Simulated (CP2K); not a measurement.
# CH4ClNSi (SMILES C=N[SiH2]Cl): AM1

What is the energy difference between two shapes of CH4ClNSi at AM1? 

The results are computed with CP2K 2026.2.

5 further runs of the same task are left out: 5 set aside as unsound or not needed.

## Step 1: The molecule

CH4ClNSi: 8 atoms, total charge 0, spin state singlet. As SMILES, `C=N[SiH2]Cl`. The coordinates come from a GFN2-xTB relaxation. This is one conformer, not always the lowest.

Bond lengths: C1–N2 1.246 Å, N2–Si3 1.719 Å, Si3–Cl4 2.012 Å, C1–H5 1.094 Å, C1–H6 1.087 Å, Si3–H7 1.462 Å, Si3–H8 1.456 Å. Angles: C1–N2–Si3 136.9°, N2–Si3–Cl4 103.6°, N2–C1–H5 124.9°, N2–C1–H6 119.2°, N2–Si3–H7 118.7°, N2–Si3–H8 103.2°, Cl4–Si3–H7 107.5°, Cl4–Si3–H8 110.9°, H5–C1–H6 115.9°, H7–Si3–H8 112.6°.

## Step 2: Energy and forces at AM1

The input, run.inp:

```
&GLOBAL
    PROJECT_NAME run
    RUN_TYPE ENERGY_FORCE
    PRINT_LEVEL MEDIUM
&END GLOBAL

&FORCE_EVAL
    METHOD QUICKSTEP
    &DFT
        ! Quickstep
        &QS
            METHOD AM1
            EPS_DEFAULT 1.0E-10
            &SE
                &COULOMB
                    CUTOFF [angstrom] 50
                    RC_RANGE [angstrom] 0
                &END COULOMB
                &EXCHANGE
                    CUTOFF [angstrom] 50
                    RC_RANGE [angstrom] 0
                &END EXCHANGE
            &END SE
        &END QS
        ! no periodic images
        &POISSON
            PERIODIC NONE
            POISSON_SOLVER ANALYTIC
        &END POISSON
        &SCF
            SCF_GUESS ATOMIC
            EPS_SCF 1.0E-06
            MAX_SCF 150
            ADDED_MOS 2
            &DIAGONALIZATION
                ALGORITHM STANDARD
            &END DIAGONALIZATION
            &MIXING
                METHOD DIRECT_P_MIXING
                ALPHA 0.4
            &END MIXING
        &END SCF
        ! extra output
        &PRINT
            &MOMENTS
                PERIODIC F
                REFERENCE COM
                MAX_MOMENT 1
            &END MOMENTS
            &MO ON
                ENERGIES T
                OCCUPATION_NUMBERS T
                NDIGITS 6
                &EACH
                    QS_SCF 0
                &END EACH
                ADD_LAST NUMERIC
            &END MO
            &HIRSHFELD OFF
            &END HIRSHFELD
        &END PRINT
    &END DFT
    ! atoms, cell and kinds
    &SUBSYS
        ! box in angstrom
        &CELL
            ABC 10.6 12.6 10.3
            PERIODIC NONE
        &END CELL
        &COORD
            C     -0.278380     1.563830    -0.034210
            N     -0.402090     0.402470     0.399690
            Si     0.302640    -1.134960     0.092270
            Cl    -1.260800    -2.266450    -0.475720
            H      0.427150     1.869340    -0.812120
            H     -0.904090     2.352900     0.376260
            H      1.325160    -1.243640    -0.947610
            H      0.790420    -1.543500     1.401450
        &END COORD
        &TOPOLOGY
            &CENTER_COORDINATES
            &END CENTER_COORDINATES
        &END TOPOLOGY
    &END SUBSYS
    ! extra output
    &PRINT
        &FORCES ON
        &END FORCES
    &END PRINT
&END FORCE_EVAL
```

Started as:

```console
OMP_NUM_THREADS=1 cp2k.psmp run.inp > run.out
```

Standard output:

```text
CP2K| version string:                                       CP2K version 2026.2
[...]
 GLOBAL| Method name                                                        CP2K
[...]
 GLOBAL| Run type                                                   ENERGY_FORCE
[...]
                             - Atoms:                                          8
[...]
                             - Spherical basis functions:                     20
[...]
 Number of electrons:                                                         24
[...]
     1 P_Mix/Diag. 0.40E+00    0.0     0.71781530       -26.2609654082 -2.63E+01
[...]
    17 DIIS/Diag.  0.11E-06    0.0     0.00000045       -31.1881379636 -8.46E-12
  *** SCF run converged in    17 steps ***
  Core-core repulsion energy [eV]:                           1289.55370419334236
  Core Hamiltonian energy [eV]:                             -1358.20124236073116
  Two-electron integral energy [eV]:                        -1560.04971146033108
  Electronic energy [eV]:                                   -2138.22609809089681
  Total energy [eV]:                                         -848.67239389755434
  Atomic reference energy [eV]:                               847.31483826584974
  Heat of formation [kcal/mol]:                               -31.30597905975376
[...]
 SE_DIPOLE| Moment [Debye]         -2.02504603      -1.90611483       0.53558935
 SE_DIPOLE| Derivative [a.u.]       0.00000000       0.00000000       0.00000000
 ENERGY| Total FORCE_EVAL ( QS ) energy [hartree]            -31.188137963556017
 FORCES| Atomic forces [hartree/bohr]
 FORCES|   Atom     x               y               z               |f|
 FORCES|      1  5.64869486E-04  1.59767148E-04 -1.78759220E-04   6.13643167E-04
 FORCES|      2  7.65190184E-03 -2.00280732E-02 -1.14632136E-03   2.14706630E-02
 FORCES|      3 -2.08645265E-03  1.87378830E-02  8.79120031E-03   2.08025659E-02
 FORCES|      4 -1.29285746E-02 -1.43992065E-02 -5.96254473E-03   2.02493735E-02
 FORCES|      5  8.20359697E-03  6.12010209E-03 -9.15173525E-03   1.37298547E-02
 FORCES|      6 -8.93389964E-03  1.40211545E-02  4.43552756E-03   1.72070114E-02
 FORCES|      7  1.37559908E-03  1.14679131E-03  1.83998991E-03   2.56767716E-03
 FORCES|      8  6.15295948E-03 -5.75841842E-03  1.37264279E-03   8.53829265E-03
 FORCES| Sum     5.55111512E-17 -1.66533454E-16 -2.22044605E-16
 FORCES| Total atomic force                                       2.83052443E-16
[...]
```

Wall time 1.2 s (1 thread of Intel Xeon Platinum 8259CL at 2.50GHz (Skylake/Cascade Lake), shared host); peak memory 0.19 GiB.

## Step 3: The distorted shape

The input, run.inp:

```
&GLOBAL
   PROJECT_NAME run
   RUN_TYPE ENERGY_FORCE
   PRINT_LEVEL MEDIUM
&END GLOBAL

&FORCE_EVAL
   METHOD QUICKSTEP
   &DFT
      # Quickstep
      &QS
         METHOD AM1
         EPS_DEFAULT 1.0E-10
         &SE
            &COULOMB
               CUTOFF [angstrom] 50
               RC_RANGE [angstrom] 0
            &END COULOMB
            &EXCHANGE
               CUTOFF [angstrom] 50
               RC_RANGE [angstrom] 0
            &END EXCHANGE
         &END SE
      &END QS
      # cluster boundary conditions
      &POISSON
         PERIODIC NONE
         POISSON_SOLVER ANALYTIC
      &END POISSON
      &SCF
         SCF_GUESS ATOMIC
         EPS_SCF 1.0E-06
         MAX_SCF 150
         ADDED_MOS 2
         &DIAGONALIZATION
            ALGORITHM STANDARD
         &END DIAGONALIZATION
         &MIXING
            METHOD DIRECT_P_MIXING
            ALPHA 0.4
         &END MIXING
      &END SCF
      &PRINT
         &MOMENTS
            PERIODIC F
            REFERENCE COM
            MAX_MOMENT 1
         &END MOMENTS
         &MO ON
            ENERGIES T
            OCCUPATION_NUMBERS T
            NDIGITS 6
            &EACH
               QS_SCF 0
            &END EACH
            ADD_LAST NUMERIC
         &END MO
         &HIRSHFELD OFF
         &END HIRSHFELD
      &END PRINT
   &END DFT
   &SUBSYS
      # box in angstrom
      &CELL
         ABC 10.4 12.5 10.1
         PERIODIC NONE
      &END CELL
      &COORD
         C     -0.311200     1.551295    -0.162385
         N     -0.453246     0.402001     0.463236
         Si     0.252278    -1.057638     0.073128
         Cl    -1.098622    -2.172890    -0.450014
         H      0.534635     1.906220    -0.848032
         H     -0.912769     2.316926     0.445097
         H      1.339538    -1.114420    -0.857213
         H      0.857042    -1.517604     1.281567
      &END COORD
      &TOPOLOGY
         &CENTER_COORDINATES
         &END CENTER_COORDINATES
      &END TOPOLOGY
   &END SUBSYS
   &PRINT
      &FORCES ON
      &END FORCES
   &END PRINT
&END FORCE_EVAL
```

Started as:

```console
OMP_NUM_THREADS=1 cp2k.psmp run.inp > run.out
```

Standard output:

```text
CP2K| version string:                                       CP2K version 2026.2
[...]
 GLOBAL| Method name                                                        CP2K
[...]
 GLOBAL| Run type                                                   ENERGY_FORCE
[...]
                             - Atoms:                                          8
[...]
                             - Spherical basis functions:                     20
[...]
 Number of electrons:                                                         24
[...]
     1 P_Mix/Diag. 0.40E+00    0.0     0.70448027       -26.2842833940 -2.63E+01
[...]
    18 DIIS/Diag.  0.11E-06    0.0     0.00000064       -31.1483175062 -1.40E-12
  *** SCF run converged in    18 steps ***
  Core-core repulsion energy [eV]:                           1315.13239778983393
  Core Hamiltonian energy [eV]:                             -1355.93356004309499
  Two-electron integral energy [eV]:                        -1613.57532378760698
  Electronic energy [eV]:                                   -2162.72122193689847
  Total energy [eV]:                                         -847.58882414706466
  Atomic reference energy [eV]:                               847.31483826584974
  Heat of formation [kcal/mol]:                                -6.31826501961813
[...]
 SE_DIPOLE| Moment [Debye]         -1.42021906      -2.18053450       1.00544473
 SE_DIPOLE| Derivative [a.u.]       0.00000000       0.00000000       0.00000000
 ENERGY| Total FORCE_EVAL ( QS ) energy [hartree]            -31.148317506199042
 FORCES| Atomic forces [hartree/bohr]
 FORCES|   Atom     x               y               z               |f|
 FORCES|      1 -5.58234791E-05 -4.61818770E-02  8.54452677E-02   9.71270439E-02
 FORCES|      2  1.08842840E-02  1.06782879E-01 -6.23439576E-02   1.24128240E-01
 FORCES|      3  6.48819126E-02  2.81637548E-02  2.71712747E-02   7.57702965E-02
 FORCES|      4 -7.77551060E-02 -7.24921858E-02 -3.42657513E-02   1.11692055E-01
 FORCES|      5 -2.59072511E-02 -1.30996275E-02  6.94790721E-03   2.98506167E-02
 FORCES|      6  7.08180603E-03  4.60390024E-04 -2.79873163E-02   2.88730638E-02
 FORCES|      7  1.03711278E-02  4.08450100E-03 -1.09143013E-02   1.56001735E-02
 FORCES|      8  1.04990502E-02 -7.71783482E-03  1.59468770E-02   2.05936378E-02
 FORCES| Sum    -6.93889390E-17  9.71445147E-16  4.57966998E-16
 FORCES| Total atomic force                                       1.07622222E-15
[...]
```

It took 1.4 s on 1 thread of Intel Xeon Platinum 8259CL at 2.50GHz (Skylake/Cascade Lake), shared host; peak memory 0.18 GiB.

## Step 4: What came out

At AM1:

| quantity | value |
| --- | --- |
| first shape: total energy | -31.18814 Eh |
| first shape: dipole moment | 2.83 D |
| first shape: HOMO energy | -9.80 eV |
| first shape: LUMO energy | -0.40 eV |
| first shape: HOMO–LUMO gap | 9.39 eV |
| first shape: heat of formation at this unrelaxed shape | -31.3 kcal/mol |
| first shape: largest force on an atom | 1.104 eV/Å |
| distorted shape: total energy | -31.14832 Eh |
| distorted shape: dipole moment | 2.79 D |
| distorted shape: HOMO energy | -10.01 eV |
| distorted shape: LUMO energy | -0.49 eV |
| distorted shape: HOMO–LUMO gap | 9.51 eV |
| distorted shape: heat of formation at this unrelaxed shape | -6.3 kcal/mol |
| distorted shape: largest force on an atom | 6.383 eV/Å |
| energy change with the atoms displaced | 1.084 eV |

With the atoms displaced the energy rises by 1.08 eV (105 kJ/mol). The first shape isn't relaxed at this level, so the change isn't measured from a minimum. The largest force (first shape) is 1.10 eV/Å: the shape isn't a stationary point for this species at this level.
